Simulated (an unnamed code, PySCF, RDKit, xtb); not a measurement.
# Which structure has the formula GeSiNH2F?, part 2 of 2

Given the formula GeSiNH2F and nothing else, which arrangement of the atoms is the most stable in the gas at 298.15 K, and what are its properties?

xtb, the unnamed code and PySCF; isolated molecules. Earlier steps stand in the parts before.

### 10 Last filter: a higher level

Single points at CCSD(T)/def2-TZVP on the refined geometries decide the order.

c196a, CCSD(T)/def2-TZVP:

File input.yaml:

```yaml
crystal:
  periodic: [false, false, false]
  atoms:
    - {symbol: F, position_ang: [-1.336852, -1.812177, -1.810832]}
    - {symbol: Ge, position_ang: [0.205916, 2.086341, -2.169003]}
    - {symbol: N, position_ang: [-0.157930, 0.630966, -1.433707]}
    - {symbol: Si, position_ang: [-0.554613, -0.876217, -0.729637]}
    - {symbol: H, position_ang: [0.671973, -1.615317, -0.328308]}
    - {symbol: H, position_ang: [-1.470906, -0.698182, 0.428186]}
basis:
  gaussian:
    orbitals: def2-TZVP
correlation:
  method: ccsd_t
  frozen_orbitals: {Ge: 9, F: 1, H: 0, Si: 5, "N": 1}
```

Started as:

```
dft run input.yaml --threads 2 --pin off --max-ram 4350MiB --events-out events.jsonl --progress --plain --runs-dir runs
```

Log, shortened:

```text
Warning: RAYON_NUM_THREADS=2 ignored (pool sized by the plan → 2); use --threads N
Functional definition: HF
  name "HF"
[...]
1051 factors; integrals over basis functions are off by at most 8.0e-4 eV
[...]
mean field -68559.63369978 eV, -2519.5200670783 hartree, gradient 1.5e-6 eV, S^2 0.000000; 0 other end points of the search recorded, 0 dependent functions left out
16 core orbitals not correlated: weight in the atoms' cores, before any rotation towards them, 1.000 or more for the frozen orbitals, at most 0.000 for the correlated occupied ones
reference -68559.63369978 eV, -2519.5200670783 hartree; 16, 16 occupied and 127, 127 virtual orbitals, 1051 factors
second order -21.60167791 eV of doubles, -0.00000000 eV of singles
cycle   1  -20.95024442 eV  change    6.5e-1 eV  update   1.5e-1
[...]
cycle  10  -21.79418811 eV  change   -2.7e-5 eV  update   2.4e-5
perturbative correction -0.93246090 eV, -0.0342673060 hartree
Total energy: -68582.36034879 eV, -2520.3552560245 hartree
```

Wall time 34 s (2 threads of Arm Neoverse V2, shared host); peak memory 1.2 GiB.

### 11 c955 at CCSD(T)/def2-TZVP

File input.yaml:

```yaml
crystal:
  periodic: [false, false, false]
  atoms:
    - {symbol: F, position_ang: [0.715616, -1.717828, -0.274504]}
    - {symbol: Ge, position_ang: [-0.378692, -0.005950, 2.638767]}
    - {symbol: "N", position_ang: [-0.589916, 0.522620, 0.859171]}
    - {symbol: Si, position_ang: [0.881745, -0.373420, 0.647466]}
    - {symbol: H, position_ang: [1.994877, 0.381962, 0.011215]}
    - {symbol: H, position_ang: [-1.292420, 1.051366, 0.344785]}
basis:
  gaussian: {orbitals: def2-TZVP}
correlation: {method: ccsd_t, frozen_orbitals: {Ge: 9, F: 1, H: 0, Si: 5, "N": 1}}
```

Started as:

```
dft run input.yaml --threads 2 --pin off --max-ram 4350MiB --events-out events.jsonl --progress --plain --runs-dir runs
```

Log, shortened:

```text
Warning: RAYON_NUM_THREADS=2 ignored (pool sized by the plan → 2); use --threads N
[... 2 set-up lines as earlier in the session ...]
[...]
1048 factors; integrals over basis functions are off by at most 1.1e-3 eV
[...]
mean field -68558.77901472 eV, -2519.4886579816 hartree, gradient 1.8e-6 eV, S^2 0.000000; 0 other end points of the search recorded, 0 dependent functions left out
16 core orbitals not correlated: weight in the atoms' cores, before any rotation towards them, 1.000 or more for the frozen orbitals, at most 0.000 for the correlated occupied ones
reference -68558.77901472 eV, -2519.4886579816 hartree; 16, 16 occupied and 127, 127 virtual orbitals, 1048 factors
second order -21.62312072 eV of doubles, -0.00000000 eV of singles
cycle   1  -21.21929130 eV  change    4.0e-1 eV  update   1.3e-1
[...]
cycle  12  -21.96888811 eV  change   -3.2e-5 eV  update   1.8e-5
perturbative correction -0.92078198 eV, -0.0338381136 hartree
Total energy: -68581.66868481 eV, -2520.3298378420 hartree
```

Wall time 36 s (2 threads of Arm Neoverse V2, shared host); peak memory 1.2 GiB.

### 12 Putting it together

Energies in kcal/mol from c196a; G adds the thermal terms to the CCSD(T)/def2-TZVP energy. The columns left of the relaxed level are at the tight-binding geometries.

```tsv
label	SMILES	spin	GFN2-xTB	HF/STO-3G	r2SCAN-D4/def2-SVP	B3LYP-D3(BJ)/def2-SVP	HF/def2-TZVP	MP2/def2-TZVP	CCSD(T)/def2-TZVP	G	share at equilibrium	T1
c196a	[F][SiH2][N][Ge] ‡	singlet	0.0	0.0	0.0	0.0	0.0	0.0	0.0	0.0	100.0 %	0.018
c955	[F][SiH]1[NH][Ge]1 ‡	singlet	30.0	28.4	15.5	14.5	19.7	19.2	16.0	17.5	< 0.1 %	0.016
c300	[F][Si][NH][GeH] ‡	singlet	29.4	19.3	20.2	17.1	20.8	27.5	21.8	21.8	< 0.1 %	0.015
```

‡ marks the bonded skeleton alone, with all bonds drawn single: no Lewis structure was assigned that passes a check against the bond lengths.

Lowest found: c196a, `[F][SiH2][N][Ge]` ‡, a singlet of point group Cs. Bond lengths: Ge2–N3 1.671 Å, F1–Si4 1.630 Å, N3–Si4 1.710 Å, Si4–H5 1.487 Å, Si4–H6 1.487 Å. Angles: Ge2–N3–Si4 178.1°, F1–Si4–N3 110.1°, F1–Si4–H5 106.8°, F1–Si4–H6 106.8°, N3–Si4–H5 111.0°, N3–Si4–H6 111.0°, H5–Si4–H6 110.9°.

```xyz
6

F    -1.3369   -1.8122   -1.8108
Ge    0.2059    2.0863   -2.1690
N    -0.1579    0.6310   -1.4337
Si   -0.5546   -0.8762   -0.7296
H     0.6720   -1.6153   -0.3283
H    -1.4709   -0.6982    0.4282
```

‡ marks the bonded skeleton alone, with all bonds drawn single: no Lewis structure was assigned that passes a check against the bond lengths.

### 13 Density, orbitals and dipole (PBE0/def2-TZVPD)

File input.yaml:

```yaml
crystal:
  periodic: [false, false, false]
  atoms:
    - symbol: F
      position_ang: [-1.336852, -1.812177, -1.810832]
    - symbol: Ge
      position_ang: [0.205916, 2.086341, -2.169003]
    - symbol: N
      position_ang: [-0.157930, 0.630966, -1.433707]
    - symbol: Si
      position_ang: [-0.554613, -0.876217, -0.729637]
    - symbol: H
      position_ang: [0.671973, -1.615317, -0.328308]
    - symbol: H
      position_ang: [-1.470906, -0.698182, 0.428186]
basis:
  gaussian:
    orbitals: def2-TZVPD
hamiltonian:
  xc: {name: PBE0}
output: {forces: true, orbitals: {seedname: orbitals}}
```

Started as:

```
dft run input.yaml --threads 2 --pin off --max-ram 4350MiB --events-out events.jsonl --progress --plain --runs-dir runs
```

Log, shortened:

```text
Warning: RAYON_NUM_THREADS=2 ignored (pool sized by the plan → 2); use --threads N
Functional definition: PBE0
  name "PBE0"
[...]
1200 factors; their error is unknown
[...]
mean field -68624.69431653 eV, -2521.9110006439 hartree, gradient 4.3e-5 eV, S^2 0.000000; 0 other end points of the search recorded, 0 dependent functions left out
[...]
reference -68624.69435258 eV, -2521.9110019689 hartree; 32, 32 occupied and 160, 160 virtual orbitals, 1200 factors
Total energy: -68624.69435258 eV, -2521.9110019689 hartree
Atom 0 at    -1.336852    -1.812177    -1.810832 Å, force     0.407779     0.475413     0.579300 eV/Å
Atom 1 at     0.205916     2.086341    -2.169003 Å, force    -0.078623    -0.310995     0.154844 eV/Å
Atom 2 at    -0.157930     0.630966    -1.433707 Å, force    -0.061222    -0.202780     0.072938 eV/Å
Atom 3 at    -0.554613    -0.876217    -0.729637 Å, force    -0.208293     0.044896    -0.646532 eV/Å
Atom 4 at     0.671973    -1.615317    -0.328308 Å, force    -0.092471     0.023419    -0.058040 eV/Å
Atom 5 at    -1.470906    -0.698182     0.428186 Å, force     0.032830    -0.029954    -0.102510 eV/Å
Dipole moment:     0.254609     0.635358    -0.049414 e Å
```

Run time: 5.1 s. Hardware: 2 threads of Arm Neoverse V2, shared host; peak memory 0.52 GiB.

### 14 Frequencies after a tight-binding relaxation (GFN2-xTB)

File start.xyz:

```xyz
6
c196a
F     -1.336852    -1.812177    -1.810832
Ge     0.205916     2.086341    -2.169003
N     -0.157930     0.630966    -1.433707
Si    -0.554613    -0.876217    -0.729637
H      0.671973    -1.615317    -0.328308
H     -1.470906    -0.698182     0.428186
```

Started as:

```
xtb start.xyz --gfn 2 --ohess tight
```

Log, shortened:

```text
* xtb version 6.7.1
[...]
          :  # basis functions                  30          :
[...]
          :  # electrons                        22          :
[...]
          :  Hamiltonian                  GFN2-xTB          :
[...]
          :  net charge                          0          :
          :  unpaired electrons                  0          :
[...]
   *** convergence criteria satisfied after 15 iterations ***
[...]
   *** GEOMETRY OPTIMIZATION CONVERGED AFTER 7 ITERATIONS ***
[...]
   *** convergence criteria satisfied after 3 iterations ***
[...]
         ::                     SUMMARY                     ::
         :::::::::::::::::::::::::::::::::::::::::::::::::::::
         :: total energy             -12.443895277257 Eh    ::
         :: gradient norm              0.000279730387 Eh/a0 ::
         :: HOMO-LUMO gap              3.756045653180 eV    ::
         ::.................................................::
         :: SCC energy               -12.519021053750 Eh    ::
         :: -> isotropic ES            0.029728494395 Eh    ::
         :: -> anisotropic ES          0.006075464322 Eh    ::
         :: -> anisotropic XC          0.000791790624 Eh    ::
         :: -> dispersion             -0.003919806442 Eh    ::
         :: repulsion energy           0.075125776494 Eh    ::
         :: add. restraining           0.000000000000 Eh    ::
         :: total charge              -0.000000000000 e     ::
         :::::::::::::::::::::::::::::::::::::::::::::::::::::
[...]
        11        2.0000           -0.3863683             -10.5136 (HOMO)
        12                         -0.2483360              -6.7576 (LUMO)
[...]
     #   Z          covCN         q      C6AA      α(0)
     1   9          0.705    -0.289    12.208     4.126
     2  32          0.862     0.290   280.160    35.803
     3   7          1.657    -0.393    30.896     8.203
     4  14          3.391     0.554   106.201    20.332
     5   1          0.920    -0.081     4.944     3.477
     6   1          0.920    -0.081     4.944     3.477
[...]
          | TOTAL ENERGY              -12.443895277257 Eh   |
          | TOTAL ENTHALPY            -12.413911646297 Eh   |
          | TOTAL FREE ENERGY         -12.450920839130 Eh   |
          | GRADIENT NORM               0.000279650407 Eh/α |
[...]
```

### 15 Electronic excitations (TD-PBE0/def2-SVPD)

An in-house driver calls PySCF's response routines at TD-PBE0/def2-SVPD; it has no typed input.

Log:

```text
coarse grid: 29192 points
cycle   1  E = -2521.2164370340  dE = -3.911e-01  |g| = 8.256e-01  |ddm| = 3.739e+00
cycle   2  E = -2520.0028658914  dE =  1.214e+00  |g| = 2.173e+00  |ddm| = 2.802e+00
cycle   3  E = -2521.3252880606  dE = -1.322e+00  |g| = 3.963e-01  |ddm| = 2.178e+00
cycle   4  E = -2521.3627162163  dE = -3.743e-02  |g| = 1.120e-01  |ddm| = 3.932e-01
cycle   5  E = -2521.3646678662  dE = -1.952e-03  |g| = 3.519e-02  |ddm| = 1.355e-01
cycle   6  E = -2521.3649552194  dE = -2.874e-04  |g| = 7.460e-03  |ddm| = 3.790e-02
cycle   7  E = -2521.3649700085  dE = -1.479e-05  |g| = 2.146e-03  |ddm| = 1.124e-02
cycle   8  E = -2521.3649709879  dE = -9.794e-07  |g| = 6.328e-04  |ddm| = 2.095e-03
final grid: 58304 points
cycle   9  E = -2521.3648979659  dE =  4.996e-07  |g| = 1.561e-03  |ddm| = 2.451e-03
cycle  10  E = -2521.3648939922  dE =  3.974e-06  |g| = 4.259e-03  |ddm| = 5.248e-03
cycle  11  E = -2521.3648985855  dE = -4.593e-06  |g| = 1.621e-04  |ddm| = 3.625e-03
cycle  12  E = -2521.3648985906  dE = -5.169e-09  |g| = 1.327e-05  |ddm| = 2.750e-04
cycle  13  E = -2521.3648985907  dE = -4.866e-11  |g| = 3.101e-06  |ddm| = 1.687e-05
converged SCF energy = -2521.3648985907

Static polarisability (au): isotropic 64.615, principal 50.792 51.941 91.113

Singlet excitations
state   eV       nm        f      main configurations
  1   4.1758    296.9   0.00018   H->L 0.91
  2   4.5092    275.0   0.00507   H->L+1 0.55, H-1->L 0.43
  3   4.6200    268.4   0.00000   H-1->L+1 0.93
  4   5.7171    216.9   0.07130   H-2->L 0.94
  5   5.8138    213.3   0.05564   H-2->L+1 0.97
  6   6.1517    201.5   0.37107   H->L+1 0.36, H-1->L 0.36, H-3->L+1 0.21
  7   6.4649    191.8   0.00089   H-3->L 0.97
  8   6.9976    177.2   0.12470   H-3->L+1 0.74, H-1->L 0.13

Triplet excitations (Tamm-Dancoff, eV): 3.4614 3.7746 3.8692
```

The roots found:

```tsv
excited state	energy (eV)	strength
1	4.176	0.0002
2	4.509	0.0051
3	4.620	0.0000
4	5.717	0.0713
5	5.814	0.0556
6	6.152	0.3711
7	6.465	0.0009
8	6.998	0.1247
```

### 16 NMR shieldings (GIAO PBE0/pcSseg-1)

An in-house driver calls PySCF's response routines at GIAO PBE0/pcSseg-1; it has no typed input.

Log:

```text
coarse grid: 29192 points
cycle   1  E = -2521.4003838741  dE = -4.352e-01  |g| = 1.146e+00  |ddm| = 2.480e+00
cycle   2  E = -2520.0494543316  dE =  1.351e+00  |g| = 2.415e+00  |ddm| = 2.193e+00
cycle   3  E = -2521.4668178004  dE = -1.417e+00  |g| = 6.728e-01  |ddm| = 1.985e+00
cycle   4  E = -2521.5801643388  dE = -1.133e-01  |g| = 1.214e-01  |ddm| = 4.898e-01
cycle   5  E = -2521.5822531198  dE = -2.089e-03  |g| = 6.251e-02  |ddm| = 1.448e-01
cycle   6  E = -2521.5828418238  dE = -5.887e-04  |g| = 1.222e-02  |ddm| = 4.066e-02
cycle   7  E = -2521.5828731518  dE = -3.133e-05  |g| = 4.113e-03  |ddm| = 1.256e-02
cycle   8  E = -2521.5828763351  dE = -3.183e-06  |g| = 1.161e-03  |ddm| = 2.884e-03
final grid: 58304 points
cycle   9  E = -2521.5828143917  dE =  2.170e-06  |g| = 3.198e-03  |ddm| = 2.933e-03
cycle  10  E = -2521.5827974615  dE =  1.693e-05  |g| = 8.912e-03  |ddm| = 7.894e-03
cycle  11  E = -2521.5828169262  dE = -1.946e-05  |g| = 8.984e-05  |ddm| = 5.736e-03
cycle  12  E = -2521.5828169282  dE = -2.030e-09  |g| = 1.479e-05  |ddm| = 1.045e-04
cycle  13  E = -2521.5828169282  dE = -2.137e-11  |g| = 4.189e-06  |ddm| = 1.033e-05
converged SCF energy = -2521.5828169282

GIAO shielding tensors (ppm)
atom      isotropic    diamagn.    paramagn.     s11        s22        s33       span
  0 F      345.732     466.818    -121.086    263.583    362.942    410.671    147.088
  1 Ge    1187.032    2758.326   -1571.294    456.188    524.309   2580.600   2124.412
  2 N      -27.289     328.201    -355.490   -228.047   -204.381    350.560    578.607
  3 Si     399.560     876.541    -476.981    372.547    403.024    423.108     50.561
  4 H       26.371      28.925      -2.554     22.981     24.645     31.487      8.507
  5 H       26.371      29.056      -2.685     22.981     24.645     31.488      8.507
```

Isotropic shieldings (absolute, not shifts):

```tsv
atoms	shielding (ppm)
F1	345.7
Ge2	1187.0
N3	-27.3
Si4	399.6
H5	26.37
H6	26.37
```

### 17 The cation at the same geometry (PBE0/def2-TZVPD)

Edit input.yaml of step 13 so:

```diff
@@ -16,6 +16,5 @@
 basis:
-  gaussian:
-    orbitals: def2-TZVPD
-hamiltonian:
-  xc: {name: PBE0}
-output: {forces: true, orbitals: {seedname: orbitals}}
+  gaussian: {orbitals: def2-TZVPD}
+hamiltonian: {xc: pbe0}
+total_charge: 1
+magnetization: {spin_polarized: true, initial_magnetization: 1}
```

Started as:

```
dft run input.yaml --threads 2 --pin off --max-ram 4350MiB --events-out events.jsonl --progress --plain --runs-dir runs
```

Log:

```text
Warning: RAYON_NUM_THREADS=2 ignored (pool sized by the plan → 2); use --threads N
[... 2 set-up lines as earlier in the session ...]
  parameter a = 0.25
  parameter kappa = 0.804
  parameter beta = 0.06672455060314922
  exchange = (1 - a)*pbe_x(kappa = kappa, mu = beta*pi^2/3) + a*exact_x
  correlation = pbe_c(beta = beta)
1200 factors; their error is unknown
mean field evaluation 1: about -68585.4047 eV, gradient 8.2e1 eV
mean field evaluation 2: about -68322.5524 eV, gradient 2.0e2 eV
mean field evaluation 4: about -68604.3821 eV, gradient 4.7e1 eV
mean field evaluation 8: about -68614.6281 eV, gradient 1.6e0 eV
mean field evaluation 16: about -68614.8991 eV, gradient 2.6e-3 eV
mean field evaluation 32: about -68614.5736 eV, gradient 4.6e0 eV
mean field -68614.89905890 eV, -2521.5510315655 hartree, gradient 1.6e-5 eV, S^2 0.759725; 4 other end points of the search recorded, 0 dependent functions left out
reference -68614.89909519 eV, -2521.5510328992 hartree; 32, 31 occupied and 160, 161 virtual orbitals, 1200 factors
Total energy: -68614.89909519 eV, -2521.5510328992 hartree
```

It took 18 s on 2 threads of Arm Neoverse V2, shared host; peak memory 0.98 GiB.

Difference from the parent: 9.80 eV.

### 18 The anion at the same geometry (PBE0/def2-TZVPD)

File input.yaml:

```yaml
crystal:
  periodic: [false, false, false]
  atoms:
    - {symbol: F, position_ang: [-1.336852, -1.812177, -1.810832]}
    - {symbol: Ge, position_ang: [0.205916, 2.086341, -2.169003]}
    - {symbol: "N", position_ang: [-0.157930, 0.630966, -1.433707]}
    - {symbol: Si, position_ang: [-0.554613, -0.876217, -0.729637]}
    - {symbol: H, position_ang: [0.671973, -1.615317, -0.328308]}
    - {symbol: H, position_ang: [-1.470906, -0.698182, 0.428186]}
basis:
  gaussian:
    orbitals: def2-TZVPD
total_charge: -1
magnetization:
  spin_polarized: true
  initial_magnetization: 1
hamiltonian:
  xc: {name: PBE0}
scf:
  lower_state_search: off
```

Started as:

```
dft run input.yaml --threads 2 --pin off --max-ram 4350MiB --events-out events.jsonl --progress --plain --runs-dir runs
```

Log, shortened:

```text
Warning: RAYON_NUM_THREADS=2 ignored (pool sized by the plan → 2); use --threads N
[... 2 set-up lines as earlier in the session ...]
[...]
1200 factors; their error is unknown
[...]
mean field -68625.06187851 eV, -2521.9245082975 hartree, gradient 1.3e-6 eV, S^2 0.754741; 0 other end points of the search recorded, 0 dependent functions left out
reference -68625.06191962 eV, -2521.9245098086 hartree; 33, 32 occupied and 159, 160 virtual orbitals, 1200 factors
Total energy: -68625.06191962 eV, -2521.9245098086 hartree
Checks for a lower state left out: stability, starts, cluster_reference, orbital_swaps, neighbouring_geometries, increment
```

Run time: 6.9 s. Hardware: 2 threads of Arm Neoverse V2, shared host; peak memory 0.61 GiB.

Parent less the species with the added electron: 0.37 eV.

### 19 The triplet at the same geometry (PBE0/def2-TZVPD)

Edit input.yaml of step 18 so:

```diff
@@ -10,11 +10,4 @@
 basis:
-  gaussian:
-    orbitals: def2-TZVPD
-total_charge: -1
-magnetization:
-  spin_polarized: true
-  initial_magnetization: 1
-hamiltonian:
-  xc: {name: PBE0}
-scf:
-  lower_state_search: off
+  gaussian: {orbitals: def2-TZVPD}
+magnetization: {spin_polarized: true, initial_magnetization: 2}
+hamiltonian: {xc: {name: PBE0}}
```

Started as:

```
dft run input.yaml --threads 2 --pin off --max-ram 4350MiB --events-out events.jsonl --progress --plain --runs-dir runs
```

Log, shortened:

```text
Warning: RAYON_NUM_THREADS=2 ignored (pool sized by the plan → 2); use --threads N
[... 7 set-up lines as earlier in the session ...]
1200 factors; their error is unknown
mean field evaluation 1: about -68607.7093 eV, gradient 5.5e1 eV
mean field evaluation 2: about -68491.3989 eV, gradient 1.3e2 eV
mean field evaluation 4: about -68619.0847 eV, gradient 1.8e1 eV
mean field evaluation 8: about -68620.2583 eV, gradient 1.7e0 eV
mean field evaluation 16: about -68620.7346 eV, gradient 3.4e0 eV
mean field evaluation 32: about -68621.2401 eV, gradient 2.2e-5 eV
mean field -68621.24010074 eV, -2521.7840605549 hartree, gradient 8.6e-6 eV, S^2 2.010231; 6 other end points of the search recorded, 0 dependent functions left out
reference -68621.24013836 eV, -2521.7840619374 hartree; 33, 31 occupied and 159, 161 virtual orbitals, 1200 factors
Total energy: -68621.24013836 eV, -2521.7840619374 hartree
```

Wall time 29 s (2 threads of Arm Neoverse V2, shared host); peak memory 0.99 GiB.

It lies 3.45 eV above the singlet.

### 20 Stability of the closed-shell solution (PBE0/def2-SVP)

File geometry.xyz:

```xyz
6

F     -1.336852    -1.812177    -1.810832
Ge     0.205916     2.086341    -2.169003
N     -0.157930     0.630966    -1.433707
Si    -0.554613    -0.876217    -0.729637
H      0.671973    -1.615317    -0.328308
H     -1.470906    -0.698182     0.428186
```

File run.py:

```python
from pyscf import gto, dft

mol = gto.Mole()
mol.atom = 'geometry.xyz'
mol.verbose = 3
mol.spin = 0
mol.basis = 'def2-svp'
mol.max_memory = 3100
mol.build()

calc0 = dft.RKS(mol)
calc0.xc = 'pbe0'
calc0 = calc0.density_fit(auxbasis='def2-universal-jkfit')
calc0.max_cycle = 100
calc0.grids.level = 3
calc0.kernel()
if not calc0.converged:
    calc0 = calc0.newton().run(calc0.mo_coeff, calc0.mo_occ)

etot = calc0.e_tot
print('E(%s) = %.9f' % ('PBE0', etot))
mo_i, mo_e, stable_i, stable_e = calc0.stability(internal=True, external=True, return_status=True)
print('stable: internal', stable_i, 'external', stable_e)
```

Started as:

```
OMP_NUM_THREADS=2 python run.py
```

Log:

```text
converged SCF energy = -2521.34822377668
E(PBE0) = -2521.348223777
<class 'pyscf.df.df_jk.DFRKS'> wavefunction is stable in the internal stability analysis
<class 'pyscf.df.df_jk.DFRKS'> wavefunction is stable in the real -> complex stability analysis
<class 'pyscf.df.df_jk.DFRKS'> wavefunction is stable in the RHF/RKS -> UHF/UKS stability analysis
stable: internal True external True
```

### 21 Summary of results

What follows sums up all 2 parts.

| quantity | value |
| --- | --- |
| lowest structure found | [F][SiH2][N][Ge] ‡, singlet, Cs |
| next finalist | [F][SiH]1[NH][Ge]1 ‡, singlet, 17.5 kcal/mol higher in G |
| share at equilibrium, among the finalists | 100.0 % |
| funnel | 72 starts, 37 minima at GFN2-xTB, 16 screening runs, 2 rescued, 3 relaxed, 3 ranked |
| harmonic wavenumbers, lowest and highest (B3LYP-D3(BJ)/def2-SVP) | 89 and 2245 cm⁻¹ |
| rotational constants, same geometry | 0.5548, 0.04196, 0.03956 cm⁻¹ |
| dipole moment (PBE0/def2-TZVPD) | 3.30 D |
| HOMO energy (PBE0/def2-TZVPD) | -7.93 eV |
| LUMO energy (PBE0/def2-TZVPD) | -2.15 eV |
| HOMO–LUMO gap (PBE0/def2-TZVPD) | 5.78 eV |
| lowest excitation (TD-PBE0/def2-SVPD) | 4.18 eV (f = 0.000) |
| strongest of the states computed, same level | 6.15 eV (f = 0.371) |
| lowest triplet excitation, same level, Tamm-Dancoff | 3.46 eV |
| vertical ionisation energy | 9.80 eV |
| vertical electron affinity | 0.37 eV |
| vertical triplet less singlet | +3.45 eV |

In words: The lowest structure found is `[F][SiH2][N][Ge]` ‡. Among the finalists first place is clear (17.5 kcal/mol); structures outside the list aren't covered. GFN2-xTB, HF/STO-3G, r2SCAN-D4/def2-SVP, B3LYP-D3(BJ)/def2-SVP, HF/def2-TZVP and MP2/def2-TZVP already put its bonding pattern lowest among the structures in one piece. The search is not exhaustive (a finite list of starts, one conformer a finalist), so a lower isomer can't be ruled out. Patterns outside the rules of the enumeration were met only by chance.

‡ marks the bonded skeleton alone, with all bonds drawn single: no Lewis structure was assigned that passes a check against the bond lengths.
